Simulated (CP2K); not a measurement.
**IPEA1-xTB run of CH4FSeSi (SMILES C[Se][SiH]F)**

Aim: the energy difference between two shapes of CH4FSeSi at IPEA1-xTB, from 2 runs. 

The results are computed with CP2K 2026.2.

6 further runs of the same task are left out: 1 that didn't finish, 5 set aside as unsound or not needed.

## (1) The system as given

CH4FSeSi: 8 atoms, total charge 0, spin state doublet. As SMILES, `C[Se][SiH]F`. The shape comes from GFN2-xTB, which is rough for such elements, and wasn't checked as a minimum. This is one conformer, not always the lowest.

Bond lengths: C1–Se2 1.959 Å, Se2–Si3 2.296 Å, Si3–F4 1.626 Å, C1–H5 1.088 Å, C1–H6 1.087 Å, C1–H7 1.087 Å, Si3–H8 1.458 Å. Angles: C1–Se2–Si3 96.2°, Se2–Si3–F4 105.9°, Se2–C1–H5 109.3°, Se2–C1–H6 107.1°, Se2–C1–H7 109.3°, Se2–Si3–H8 109.2°, F4–Si3–H8 100.9°, H5–C1–H6 110.1°, H5–C1–H7 110.6°, H6–C1–H7 110.3°.

## (2) Energy and gradient at IPEA1-xTB

Input file run.inp:

```
&global
  project run
  run_type ENERGY_FORCE
  print_level MEDIUM
&end

&force_eval
  method QUICKSTEP
  &dft
    multiplicity 2
    uks T
    &qs
      method XTB
      eps_default 1.0E-10
      &xtb
        gfn_type TBLITE
        &tblite
          method IPEA1
        &end
        check_atomic_charges F
      &end
    &end
    &poisson
      periodic NONE
      poisson_solver ANALYTIC
    &end
    &scf
      scf_guess ATOMIC
      eps_scf 1.0E-06
      max_scf 150
      added_mos 2
      &diagonalization
        algorithm STANDARD
      &end
      &mixing
        method DIRECT_P_MIXING
        alpha 0.4
      &end
      &smear ON
        method FERMI_DIRAC
        electronic_temperature [K] 300
      &end
    &end
    ! extra output
    &print
      &moments
        periodic F
        reference COM
        max_moment 1
      &end
      &mo ON
        energies T
        occupation_numbers T
        ndigits 6
        &each
          qs_scf 0
        &end
        add_last NUMERIC
      &end
      &hirshfeld OFF
      &end
    &end
  &end
  ! structure
  &subsys
    &cell
      abc 15.5 16.3 14.4
      periodic NONE
    &end
    &coord
      UNIT bohr
      C     -1.2813477     2.1472013    -0.7296044
      Se     1.5517675     1.4938663     1.5604791
      Si     1.0680921    -2.8159187     1.6877711
      F      0.4671970    -3.6787487    -1.1990123
      H     -3.0446511     1.7030590     0.2284679
      H     -1.2203851     4.1429978    -1.2098027
      H     -1.0672984     1.0006478    -2.4211927
      H      3.5266069    -3.9931236     2.0828939
    &end
    &topology
      &center_coordinates
      &end
    &end
  &end
  &print
    &forces ON
    &end
  &end
&end
```

On the command line:

```console
$ OMP_NUM_THREADS=1 cp2k.psmp -i run.inp -o run.out
```

Log:

```text
CP2K| version string:                                       CP2K version 2026.2
[...]
 GLOBAL| Method name                                                        CP2K
[...]
 GLOBAL| Run type                                                   ENERGY_FORCE
[...]
                             - Atoms:                                          8
[...]
                             - Spherical basis functions:                     36
[...]
 Number of electrons:                                                         13
[...]
  *** SCF run converged in    15 steps ***
[...]
  Fermi energy:                                                -0.33438512927428
[...]
 TB_DIPOLE| Moment [Debye]         -0.52904668       0.69011094       1.02235120
 TB_DIPOLE| Derivative [a.u.]       0.00000000       0.00000000       0.00000000
[...]
 ENERGY| Total FORCE_EVAL ( QS ) energy [hartree]            -15.525298629536133
 FORCES| Atomic forces [hartree/bohr]
 FORCES|   Atom     x               y               z               |f|
 FORCES|      1 -6.80925331E-03 -1.56632319E-05 -5.93220663E-03   9.03090536E-03
 FORCES|      2  2.73838308E-04 -2.90946340E-02  6.15741851E-03   2.97403180E-02
 FORCES|      3  1.90588344E-02  1.83481658E-02 -2.08106596E-02   3.36597372E-02
 FORCES|      4 -2.82372394E-04  4.93597037E-03  1.74321588E-02   1.81197047E-02
 FORCES|      5  2.54037560E-03  4.73061058E-04 -2.29425480E-03   3.45556074E-03
 FORCES|      6  1.34855033E-03 -3.74832640E-03  1.77015703E-03   4.35912775E-03
 FORCES|      7 -1.40854509E-03  2.51625860E-03  2.45309379E-03   3.78592469E-03
 FORCES|      8 -1.47214278E-02  6.58516784E-03  1.22429291E-03   1.61735514E-02
 FORCES| Sum    -5.03069808E-17 -5.98479599E-17  1.13407547E-16
 FORCES| Total atomic force                                       1.37745571E-16
[...]
```

It took 0.97 s on 1 thread of AMD EPYC 7B13 (Zen 3), shared host; peak memory 0.19 GiB.

## (3) The distorted shape at the same level

Input file mol.inp:

```
&GLOBAL
    PROJECT mol
    RUN_TYPE ENERGY_FORCE
    PRINT_LEVEL MEDIUM
&END GLOBAL

&FORCE_EVAL
    METHOD QUICKSTEP
    &DFT
        CHARGE 0
        MULTIPLICITY 2
        UKS T
        &QS
            METHOD XTB
            EPS_DEFAULT 1.0E-10
            &XTB
                GFN_TYPE TBLITE
                &TBLITE
                    METHOD IPEA1
                &END TBLITE
                CHECK_ATOMIC_CHARGES F
            &END XTB
        &END QS
        &POISSON
            PERIODIC NONE
            POISSON_SOLVER ANALYTIC
        &END POISSON
        &SCF
            SCF_GUESS ATOMIC
            EPS_SCF 1.0E-06
            MAX_SCF 150
            ADDED_MOS 2
            &DIAGONALIZATION
                ALGORITHM STANDARD
            &END DIAGONALIZATION
            &MIXING
                METHOD DIRECT_P_MIXING
                ALPHA 0.4
            &END MIXING
            &SMEAR ON
                METHOD FERMI_DIRAC
                ELECTRONIC_TEMPERATURE [K] 300
            &END SMEAR
        &END SCF
        &PRINT
            &MOMENTS
                PERIODIC F
                REFERENCE COM
                MAX_MOMENT 1
            &END MOMENTS
            &MO ON
                ENERGIES T
                OCCUPATION_NUMBERS T
                NDIGITS 6
                &EACH
                    QS_SCF 0
                &END EACH
                ADD_LAST NUMERIC
            &END MO
            &HIRSHFELD OFF
            &END HIRSHFELD
        &END PRINT
    &END DFT
    &SUBSYS
        &CELL
            ABC [angstrom] 15.5 16.3 14.2
            PERIODIC NONE
        &END CELL
        &COORD
            UNIT bohr
            C     -1.5333276     2.0782452    -0.5265079
            Se     1.5930108     1.6106778     1.6380562
            Si     0.9865277    -2.7249983     1.5535816
            F      0.3159849    -3.9141916    -1.0230032
            H     -3.2328263     1.6637130    -0.0055086
            H     -1.1998098     4.1747622    -1.2955301
            H     -0.8837342     0.9869624    -2.3009154
            H      3.3801229    -3.9502362     1.9135159
        &END COORD
        &TOPOLOGY
            &CENTER_COORDINATES
            &END CENTER_COORDINATES
        &END TOPOLOGY
    &END SUBSYS
    &PRINT
        &FORCES ON
        &END FORCES
    &END PRINT
&END FORCE_EVAL
```

On the command line:

```console
$ OMP_NUM_THREADS=1 cp2k.psmp -i mol.inp > mol.out 2>&1
```

Log:

```text
CP2K| version string:                                       CP2K version 2026.2
[...]
 GLOBAL| Method name                                                        CP2K
[...]
 GLOBAL| Run type                                                   ENERGY_FORCE
[...]
                             - Atoms:                                          8
[...]
                             - Spherical basis functions:                     36
[...]
 Number of electrons:                                                         13
[...]
  *** SCF run converged in    15 steps ***
[...]
  Fermi energy:                                                -0.32747263084141
[...]
 TB_DIPOLE| Moment [Debye]         -0.69027131       0.66607297       0.71855548
 TB_DIPOLE| Derivative [a.u.]       0.00000000       0.00000000       0.00000000
[...]
 ENERGY| Total FORCE_EVAL ( QS ) energy [hartree]            -15.485587745976392
 FORCES| Atomic forces [hartree/bohr]
 FORCES|   Atom     x               y               z               |f|
 FORCES|      1  1.91761925E-01  7.38683612E-02 -1.26041246E-01   2.41071704E-01
 FORCES|      2 -2.78841296E-02 -3.59577430E-02 -9.59865014E-04   4.55126939E-02
 FORCES|      3  2.31966056E-02  3.36921207E-02  2.35412814E-02   4.71956930E-02
 FORCES|      4 -1.26722022E-02 -2.66121108E-03 -2.54656930E-02   2.85686589E-02
 FORCES|      5 -1.22637941E-01 -3.02054114E-02  5.31633386E-02   1.37035660E-01
 FORCES|      6 -2.19514589E-02 -5.84466610E-02  3.26912760E-02   7.04740964E-02
 FORCES|      7 -2.68096476E-02  1.56000395E-02  3.61148418E-02   4.76067247E-02
 FORCES|      8 -3.00315103E-03  4.11050516E-03  6.95606577E-03   8.61986194E-03
 FORCES| Sum    -4.77048956E-17 -4.77048956E-17  1.27502175E-16
 FORCES| Total atomic force                                       1.44250889E-16
[...]
```

Wall time 0.99 s (1 thread of AMD EPYC 7B13 (Zen 3), shared host); peak memory 0.19 GiB.

## (4) Summary of results

At IPEA1-xTB:

| quantity | value |
| --- | --- |
| first shape: total energy | -15.52530 Eh |
| first shape: dipole moment (from atomic charges alone) | 1.34 D |
| first shape: HOMO energy (highest over α and β) | -9.33 eV |
| first shape: LUMO energy (lowest over α and β) | -8.87 eV |
| first shape: largest force on an atom | 1.731 eV/Å |
| distorted shape: total energy | -15.48559 Eh |
| distorted shape: dipole moment (from atomic charges alone) | 1.20 D |
| distorted shape: HOMO energy (highest over α and β) | -9.13 eV |
| distorted shape: LUMO energy (lowest over α and β) | -8.70 eV |
| distorted shape: largest force on an atom | 12.396 eV/Å |
| energy change with the atoms displaced | 1.081 eV |

With the atoms displaced the energy rises by 1.08 eV (25 kcal/mol). The first shape isn't relaxed at this level, so the change isn't measured from a minimum. The largest force (first shape) is 1.73 eV/Å: the shape isn't a stationary point for this species at this level. The dipole (first shape) comes from point charges on the atoms alone, without atomic dipoles, so it is partial. The dipole (distorted shape) comes from point charges on the atoms alone, without atomic dipoles, so it is partial.
